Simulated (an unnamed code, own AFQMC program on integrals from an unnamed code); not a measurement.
# The bromine atom (doublet): AFQMC on the coupled-cluster ladder, def2-SVP, part 2 of 2

unnamed code, Gaussian basis, and an in-house AFQMC program on its integrals; all values are calculated; def2-SVP, frozen cores. Earlier steps stand in the parts before.

### 14 Phaseless AFQMC, CISD trial on UHF

It reads the integrals that the CCSD(T) run on this determinant wrote.

Launch:

```bash
$ afqmc ham --method phaseless --trial cisd --walkers 4000 --populations 20 --least-time 60 --time-step 0.005 --steps-per-block 50 --equilibration-blocks 28 --max-blocks 4000 --target-error 0.0001 --factor-cut 1e-05 --start spin_pure --seed 6419 --release-times 0.24,0.5,1,1.5 --release-step 0.02 --release-every 3 --taylor-order 6
```

What it wrote:

```text
orbitals 18  electrons 4 3  factors 118 of 223
reference energy -2572.08220192 Eh
CCSD correlation -0.11228326 Eh in 7 cycles, weight of the determinant in the CISD state 0.9495
energy of the start -2572.194432 Eh
 block  time / (1/Eh)  mean weight  energy / Eh
     1     0.250  1.0000  -2572.193932
     2     0.500  0.9999  -2572.194394
     3     0.750  1.0001  -2572.194978
     4     1.000  0.9999  -2572.195502
     5     1.250  1.0001  -2572.195806
     6     1.500  1.0001  -2572.195872
     7     1.750  0.9999  -2572.195954
     8     2.000  1.0003  -2572.196045
     9     2.250  0.9999  -2572.196158
    10     2.500  1.0001  -2572.196225
    11     2.750  1.0000  -2572.196151
    12     3.000  1.0002  -2572.196116
    13     3.250  0.9999  -2572.196017
    14     3.500  0.9999  -2572.196059
    15     3.750  1.0002  -2572.196038
    16     4.000  1.0001  -2572.195920
    17     4.250  0.9999  -2572.196042
    18     4.500  1.0002  -2572.196034
    19     4.750  0.9999  -2572.196060
    20     5.000  1.0001  -2572.196062
    21     5.250  1.0000  -2572.196294
    22     5.500  1.0000  -2572.196038
    23     5.750  1.0001  -2572.196159
    24     6.000  1.0002  -2572.196151
    25     6.250  0.9997  -2572.196392
    26     6.500  0.9999  -2572.196350
    27     6.750  1.0002  -2572.196108
    28     7.000  0.9999  -2572.196080
    29     7.250  1.0000  -2572.196155
    30     7.500  1.0001  -2572.196113
    31     7.750  0.9997  -2572.196140
    32     8.000  0.9999  -2572.196082
    33     8.250  1.0000  -2572.196108
    34     8.500  1.0000  -2572.196008
    35     8.750  1.0000  -2572.195951
    36     9.000  0.9999  -2572.196100
    37     9.250  0.9999  -2572.196086
    38     9.500  0.9998  -2572.195909
    39     9.750  1.0001  -2572.195979
    40    10.000  1.0000  -2572.196026
    41    10.250  1.0000  -2572.195977
    42    10.500  0.9999  -2572.196018
    43    10.750  0.9999  -2572.195795
    44    11.000  1.0000  -2572.196188
    45    11.250  1.0002  -2572.196214
    46    11.500  1.0001  -2572.196024
    47    11.750  1.0001  -2572.196041
    48    12.000  1.0001  -2572.196028
    49    12.250  0.9997  -2572.196070
    50    12.500  1.0002  -2572.196052
    51    12.750  1.0000  -2572.195958
    52    13.000  1.0000  -2572.196079
    53    13.250  0.9999  -2572.196015
    54    13.500  1.0001  -2572.195881
    55    13.750  1.0002  -2572.195926
    56    14.000  0.9998  -2572.196046
    57    14.250  1.0001  -2572.195952
    58    14.500  0.9999  -2572.196027
    59    14.750  0.9999  -2572.196048
    60    15.000  0.9999  -2572.196003
    61    15.250  0.9999  -2572.196122
    62    15.500  1.0001  -2572.195870
    63    15.750  1.0001  -2572.195881
    64    16.000  1.0001  -2572.195958
    65    16.250  1.0000  -2572.196019
    66    16.500  0.9998  -2572.196177
    67    16.750  0.9999  -2572.196131
    68    17.000  0.9999  -2572.196233
    69    17.250  0.9999  -2572.196251
    70    17.500  1.0000  -2572.196307
    71    17.750  0.9997  -2572.195886
    72    18.000  1.0000  -2572.196034
    73    18.250  1.0001  -2572.196002
    74    18.500  0.9998  -2572.196024
    75    18.750  0.9999  -2572.195909
    76    19.000  1.0002  -2572.195947
    77    19.250  1.0001  -2572.195852
    78    19.500  1.0000  -2572.195806
error from the spread of 20 populations
released: time / (1/Eh)  energy / Eh  error  mean overlap
  0.24  -2572.227578  0.031473  0.9994
  0.50  -2572.196083  0.000023  0.9999
  1.00  -2572.196132  0.000023  0.9986
  1.50  -2572.196449  0.000250  0.9949
energy -2572.196028 +/- 0.000026 Eh
```

Energy -69993.0196 ± 0.0007 eV. Caveats: constraint bias not in the error.

### 15 Phaseless AFQMC, single-determinant trial on UHF

It reads the integrals that the CCSD(T) run on this determinant wrote.

Launch:

```bash
$ afqmc ham --method phaseless --trial hf --walkers 4000 --populations 20 --least-time 40 --time-step 0.005 --steps-per-block 20 --equilibration-blocks 112 --max-blocks 4000 --target-error 0.00048 --factor-cut 1e-05 --start spin_pure --seed 7590 --taylor-order 6
```

What it wrote:

```text
orbitals 18  electrons 4 3  factors 118 of 223
reference energy -2572.08220192 Eh
CCSD correlation -0.11228326 Eh in 7 cycles, weight of the determinant in the CISD state 0.9495
energy of the start -2572.082264 Eh
 block  time / (1/Eh)  mean weight  energy / Eh
     1     0.100  1.0005  -2572.105460
     2     0.200  1.0005  -2572.123035
     3     0.300  1.0006  -2572.136724
     4     0.400  1.0007  -2572.149706
     5     0.500  1.0006  -2572.157795
     6     0.600  1.0008  -2572.164264
     7     0.700  1.0006  -2572.169195
     8     0.800  1.0003  -2572.174347
     9     0.900  1.0004  -2572.178784
    10     1.000  1.0000  -2572.182194
    13     1.300  1.0002  -2572.187979
    19     1.900  0.9999  -2572.193135
    25     2.500  1.0002  -2572.198456
    31     3.100  1.0000  -2572.199463
    37     3.700  1.0000  -2572.197187
    43     4.300  1.0001  -2572.199207
    49     4.900  0.9998  -2572.196751
    55     5.500  0.9999  -2572.194886
    61     6.100  0.9999  -2572.196128
    67     6.700  1.0000  -2572.196577
    73     7.300  0.9999  -2572.193871
    79     7.900  1.0001  -2572.196000
    85     8.500  1.0001  -2572.195914
    91     9.100  1.0000  -2572.194862
    97     9.700  1.0000  -2572.197407
   103    10.300  1.0000  -2572.192654
   109    10.900  1.0001  -2572.195552
   115    11.500  0.9999  -2572.195784
   121    12.100  1.0001  -2572.197886
   127    12.700  1.0002  -2572.196735
   133    13.300  1.0000  -2572.193797
   139    13.900  1.0001  -2572.197379
   145    14.500  0.9999  -2572.196657
   151    15.100  0.9999  -2572.192609
   157    15.700  1.0002  -2572.195283
   163    16.300  1.0001  -2572.194667
   169    16.900  0.9999  -2572.194307
   175    17.500  0.9998  -2572.194069
   181    18.100  1.0000  -2572.195970
   187    18.700  0.9997  -2572.196428
   193    19.300  1.0000  -2572.193268
   199    19.900  1.0001  -2572.195135
   205    20.500  1.0001  -2572.194850
   211    21.100  1.0000  -2572.192095
   217    21.700  1.0002  -2572.191746
   223    22.300  1.0000  -2572.192976
   229    22.900  0.9998  -2572.190873
   235    23.500  1.0001  -2572.192256
   241    24.100  1.0000  -2572.195381
error from the spread of 20 populations
energy -2572.194522 +/- 0.000480 Eh
```

Energy -69992.9786 ± 0.0131 eV. Caveats: constraint bias not in the error.

### 16 Free-projection AFQMC, CISD trial on UHF

It reads the integrals that the CCSD(T) run on this determinant wrote.

Launch:

```bash
$ afqmc ham --method free --trial cisd --walkers 4000 --time-step 0.03 --max-blocks 4000 --target-error 0.00019 --factor-cut 1e-05 --seed 2289 --times 0,0.3,0.6,1.2,1.8,2.4,3.6,4.8,6 --taylor-order 8
```

What it wrote:

```text
orbitals 18  electrons 4 3  factors 118 of 223
reference energy -2572.08220192 Eh
CCSD correlation -0.11228326 Eh in 7 cycles, weight of the determinant in the CISD state 0.9495
repeat  energy at the last time / Eh  error
    10  -2572.196269  0.000033
    20  -2572.196231  0.000022
    30  -2572.196213  0.000023
time / (1/Eh)  energy / Eh  error  mean overlap
  0.00  -2572.194488  0.000007  1.0533
  0.30  -2572.195621  0.000011  1.0528
  0.60  -2572.195967  0.000013  1.0514
  1.20  -2572.196124  0.000011  1.0510
  1.80  -2572.196150  0.000014  1.0504
  2.40  -2572.196152  0.000015  1.0506
  3.60  -2572.196153  0.000015  1.0534
  4.80  -2572.196150  0.000021  1.0518
  6.00  -2572.196221  0.000024  1.0488
energy -2572.196221 +/- 0.000024 Eh
```

Energy -69993.0249 ± 0.0007 eV. Caveats: remainder of the start not in the error.

### 17 All levels side by side

The full CI on restricted orbitals is not used as the yardstick for these unrestricted rows.

On the UHF determinant, counted from CCSDTQ (a yardstick, not exact):

```
                                                              level  energy (eV)  from CCSDTQ (kJ/mol)  statistical error (kJ/mol)
                                                                 HF  -69989.9223                +299.2                                  
                                                                MP2  -69992.5756                 +43.2                                  
                                                               CCSD  -69992.9776                  +4.4                                  
                                                            CCSD(T)  -69993.0138                  +0.9                                  
                                                           CCSDT(Q)  -69993.0226                   0.0                                  
                                                             CCSDTQ  -69993.0230                   0.0                                  
              Phaseless AFQMC, CISD trial, step 0.005, 4000 walkers  -69993.0196                  +0.3                         0.1
Phaseless AFQMC, single-determinant trial, step 0.005, 4000 walkers  -69992.9786                  +4.3                         1.3
         Free-projection AFQMC, CISD trial, step 0.03, 4000 walkers  -69993.0249                  -0.2                         0.1
```

The functionals' totals stand on their own zeros and serve differences with other points: PBE -70025.979 eV; r2SCAN -70036.326 eV; PBE0 -70028.481 eV; B3LYP -70037.388 eV; wB97M-V -70032.755 eV; B2PLYP -70024.934 eV.

### 18 Summary of results

The summary covers parts 1 to 2.

| quantity | value |
| --- | --- |
| CCSD(T) on UHF from CCSDTQ | +0.9 kJ/mol |
| Phaseless AFQMC, CISD trial on UHF from CCSDTQ | +0.3 ± 0.1 kJ/mol |
| Phaseless AFQMC, single-determinant trial on UHF from CCSDTQ | +4.3 ± 1.3 kJ/mol |
| Free-projection AFQMC, CISD trial on UHF from CCSDTQ | -0.2 ± 0.1 kJ/mol |

**Reading.** On UHF the phaseless walk with the CISD trial lies +0.3 kJ/mol from CCSDTQ, 5 times its error bar. Free projection has no constraint; at the last time it gives -0.2 ± 0.1 kJ/mol, and from a start that isn't spin pure other spins can mix in. Error bars are statistical and leave out the constraint, the time step and what remains of the start.
